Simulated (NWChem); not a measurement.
# the pair CH3Na···BH5S: a chain of runs

Aim: a single-point energy (singlet CH8BNaS, MP2/6-31G*), then a single-point energy (singlet CH3Na, MP2/6-31G*), then a single-point energy (singlet BH5S, MP2/6-31G*), then the energy (singlet CH3Na, MP2/6-31G*), then the energy (singlet BH5S, MP2/6-31G*) of CH8BNaS and its partners. 

The calculation is run with NWChem 7.3.0.

**1. The structure to begin with**

The species is CH8BNaS (12 atoms), meant as a singlet with charge 0. The two molecules were placed rigidly side by side, at 1.3 times their contact distance; the pair isn't optimised.

Bond lengths: C1–Na2 2.300 Å, B6–S7 1.975 Å, C1–H3 1.095 Å, C1–H4 1.095 Å, C1–H5 1.095 Å, B6–H8 1.207 Å, B6–H9 1.203 Å, B6–H10 1.207 Å, S7–H11 1.346 Å, S7–H12 1.346 Å. Some angles: Na2–C1–H3 110.6°, Na2–C1–H4 110.6°, Na2–C1–H5 110.6°, B6–S7–H11 103.7°, B6–S7–H12 103.7°, S7–B6–H8 100.3°, S7–B6–H9 107.0°, S7–B6–H10 100.3°, H3–C1–H4 108.3°, H3–C1–H5 108.3°.

**2. A single-point energy at MP2/6-31G(d) (spherical functions) (run 1)**

mymol.nw reads:

```
start mymol
title "CH8BNaS mp2"
memory total 2200 mb
geometry units angstrom noautosym nocenter noautoz
  C    -0.108680   -0.051860   -0.194340
  Na    0.984620    0.470140    1.760960
  H    -0.030180   -1.123260   -0.405940
  H    -1.169980    0.207640   -0.123940
  H     0.324220    0.497340   -1.036740
  B     2.538610   -4.488620   -0.239080
  S     4.105200   -3.315460   -0.503900
  H     1.727100   -3.681670    0.145920
  H     2.863370   -5.334340    0.551750
  H     2.352700   -4.860900   -1.372570
  H     4.515180   -3.043560    0.749050
  H     5.118280   -4.177310   -0.710680
end
basis spherical bse
  C library 6-31G*
  Na library 6-31G*
  H library 6-31G*
  B library 6-31G*
  S library 6-31G*
end
scf
  singlet
  rhf
  thresh 1e-08
  maxiter 80
  noprint "final vectors analysis"
end
mp2
  freeze core 8
  tight
end
task mp2
```

On the command line:

```console
nwchem mymol.nw > mymol.out
```

Output:

```text
[...]
  functions       =    80
[...]
  wavefunction    = RHF
[...]
         Total SCF energy =   -626.450564532865
      One-electron energy =  -1138.348202398214
      Two-electron energy =    375.460828688318
 Nuclear repulsion energy =    136.436809177031
        Time for solution =     13.2s
[...]
          Total MP2 energy          -626.816958470168
[...]
```

It took 17 s on 1 thread of Intel Xeon Platinum 8488C (Sapphire Rapids), shared host; peak memory 0.2 GiB.

**3. CH3Na: the energy at MP2/6-31G(d) (spherical functions) (run 2)**

work.nw reads:

```
start work
memory stack 880 mb heap 220 mb global 1100 mb

geometry noautosym nocenter noautoz
C       -0.108680      -0.051860      -0.194340
Na       0.984620       0.470140       1.760960
H       -0.030180      -1.123260      -0.405940
H       -1.169980       0.207640      -0.123940
H        0.324220       0.497340      -1.036740
end

basis spherical bse
* library 6-31G*
end

scf
thresh 1e-08
maxiter 80
print low
end

mp2
freeze core 2
tight
end

task mp2 energy
```

On the command line:

```console
nwchem work.nw > work.out
```

Output:

```text
[...]
  functions       =    38
[...]
  wavefunction    = RHF
[...]
         Total SCF energy =   -201.399057926032
      One-electron energy =   -342.964931214463
      Two-electron energy =    110.713186055027
 Nuclear repulsion energy =     30.852687233404
        Time for solution =      2.6s
[...]
          Total MP2 energy          -201.549136173019
[...]
```

Run time: 3.9 s. Hardware: 1 thread of Intel Xeon Platinum 8488C (Sapphire Rapids), shared host; peak memory 0.1 GiB.

**4. BH5S: the energy at MP2/6-31G(d) (spherical functions) (run 3)**

a.nw reads:

```
START a
TITLE "BH5S mp2"
memory stack 880 mb heap 220 mb global 1100 mb

GEOMETRY noautosym nocenter noautoz
  B     2.538610   -4.488620   -0.239080
  S     4.105200   -3.315460   -0.503900
  H     1.727100   -3.681670    0.145920
  H     2.863370   -5.334340    0.551750
  H     2.352700   -4.860900   -1.372570
  H     4.515180   -3.043560    0.749050
  H     5.118280   -4.177310   -0.710680
END

BASIS spherical bse
  B library 6-31G*
  S library 6-31G*
  H library 6-31G*
END

SCF
  thresh 1e-08
  maxiter 80
  print low
END

MP2
  freeze core 6
  tight
END

TASK mp2
```

On the command line:

```console
nwchem a.nw > a.out
```

Output:

```text
[...]
  functions       =    42
[...]
  wavefunction    = RHF
[...]
         Total SCF energy =   -425.053732780988
      One-electron energy =   -693.614345998077
      Two-electron energy =    213.815417087245
 Nuclear repulsion energy =     54.745196129844
        Time for solution =      2.7s
[...]
          Total MP2 energy          -425.268963939983
[...]
```

Wall time 4.2 s (1 thread of Intel Xeon Platinum 8488C (Sapphire Rapids), shared host); peak memory 0.11 GiB.

**5. CH3Na among ghost functions: the energy at MP2/6-31G(d) (spherical functions, with ghost functions) (run 4)**

ch3na.nw reads:

```
start ch3na
memory stack 880 mb heap 220 mb global 1100 mb

geometry units angstrom noautosym nocenter noautoz
C     -0.108680    -0.051860    -0.194340
Na     0.984620     0.470140     1.760960
H     -0.030180    -1.123260    -0.405940
H     -1.169980     0.207640    -0.123940
H      0.324220     0.497340    -1.036740
bqB      2.538610    -4.488620    -0.239080
bqS      4.105200    -3.315460    -0.503900
bqH      1.727100    -3.681670     0.145920
bqH      2.863370    -5.334340     0.551750
bqH      2.352700    -4.860900    -1.372570
bqH      4.515180    -3.043560     0.749050
bqH      5.118280    -4.177310    -0.710680
end

basis "ao basis" spherical bse
C library 6-31G*
Na library 6-31G*
H library 6-31G*
bqB library B 6-31G*
bqS library S 6-31G*
bqH library H 6-31G*
end

scf
thresh 1e-08
maxiter 80
noprint "final vectors analysis"
end

mp2
freeze core 2
tight
end

task mp2 energy
```

On the command line:

```console
nwchem ch3na.nw > ch3na.out
```

Output:

```text
[...]
  functions       =    80
[...]
  wavefunction    = RHF
[...]
         Total SCF energy =   -201.399137776793
      One-electron energy =   -342.963605319240
      Two-electron energy =    110.711780309044
 Nuclear repulsion energy =     30.852687233404
        Time for solution =     11.6s
[...]
          Total MP2 energy          -201.549275707546
[...]
```

Run time: 15 s. Hardware: 1 thread of Intel Xeon Platinum 8488C (Sapphire Rapids), shared host; peak memory 0.16 GiB.

**6. BH5S among ghost functions: a single-point energy at MP2/6-31G(d) (spherical functions, with ghost functions) (run 5)**

calc.nw reads:

```
start calc
title "BH5S energy"
memory stack 880 mb heap 220 mb global 1100 mb
charge 0

geometry units angstrom noautosym nocenter noautoz
   B     2.538610   -4.488620   -0.239080
   S     4.105200   -3.315460   -0.503900
   H     1.727100   -3.681670    0.145920
   H     2.863370   -5.334340    0.551750
   H     2.352700   -4.860900   -1.372570
   H     4.515180   -3.043560    0.749050
   H     5.118280   -4.177310   -0.710680
   bqC     -0.108680    -0.051860    -0.194340
   bqNa     0.984620     0.470140     1.760960
   bqH     -0.030180    -1.123260    -0.405940
   bqH     -1.169980     0.207640    -0.123940
   bqH      0.324220     0.497340    -1.036740
end

basis spherical bse
   B library 6-31G*
   S library 6-31G*
   H library 6-31G*
   bqC library C 6-31G*
   bqNa library Na 6-31G*
   bqH library H 6-31G*
end

scf
   nopen 0
   rhf
   thresh 1e-08
   maxiter 80
   noprint "final vectors analysis"
end

mp2
   freeze core 6
   tight
end

task mp2 energy
```

On the command line:

```console
nwchem calc.nw > calc.out
```

Output:

```text
[...]
  functions       =    80
[...]
  wavefunction    = RHF
[...]
         Total SCF energy =   -425.053993098083
      One-electron energy =   -693.603773243313
      Two-electron energy =    213.804584015386
 Nuclear repulsion energy =     54.745196129844
        Time for solution =      9.4s
[...]
          Total MP2 energy          -425.269435570424
[...]
```

Wall time 12 s (1 thread of Intel Xeon Platinum 8488C (Sapphire Rapids), shared host); peak memory 0.15 GiB.

**7. Summary of results**

| quantity | value |
| --- | --- |
| run 1, MP2/6-31G*: total energy | -626.81696 Eh |
| run 1, MP2/6-31G*: correlation energy (8 core orbitals frozen) | -366.4 mEh |
| CH3Na: total energy | -201.54914 Eh |
| CH3Na: correlation energy (2 core orbitals frozen) | -150.1 mEh |
| BH5S: total energy | -425.26896 Eh |
| BH5S: correlation energy (6 core orbitals frozen) | -215.2 mEh |
| CH3Na among ghost functions: total energy | -201.54928 Eh |
| CH3Na among ghost functions: correlation energy (2 core orbitals frozen) | -150.1 mEh |
| BH5S among ghost functions: total energy | -425.26944 Eh |
| BH5S among ghost functions: correlation energy (6 core orbitals frozen) | -215.4 mEh |
| interaction energy of the rigid parts CH3Na and BH5S (parts in their own basis; closest atoms 3.15 Å apart) | 0.031 eV |
| interaction energy of the rigid parts CH3Na and BH5S (parts in the whole basis, counterpoise; closest atoms 3.15 Å apart) | 0.048 eV |

The interaction energy of the rigid parts CH3Na and BH5S (parts in their own basis; closest atoms 3.15 Å apart) is 0.03 eV (0.7 kcal/mol): the parts repel at this shape. Without counterpoise this holds the superposition error of the basis. The interaction energy of the rigid parts CH3Na and BH5S (parts in the whole basis, counterpoise; closest atoms 3.15 Å apart) is 0.05 eV (1.1 kcal/mol): the parts repel at this shape. The basis-set superposition error is 1.6 kJ/mol.
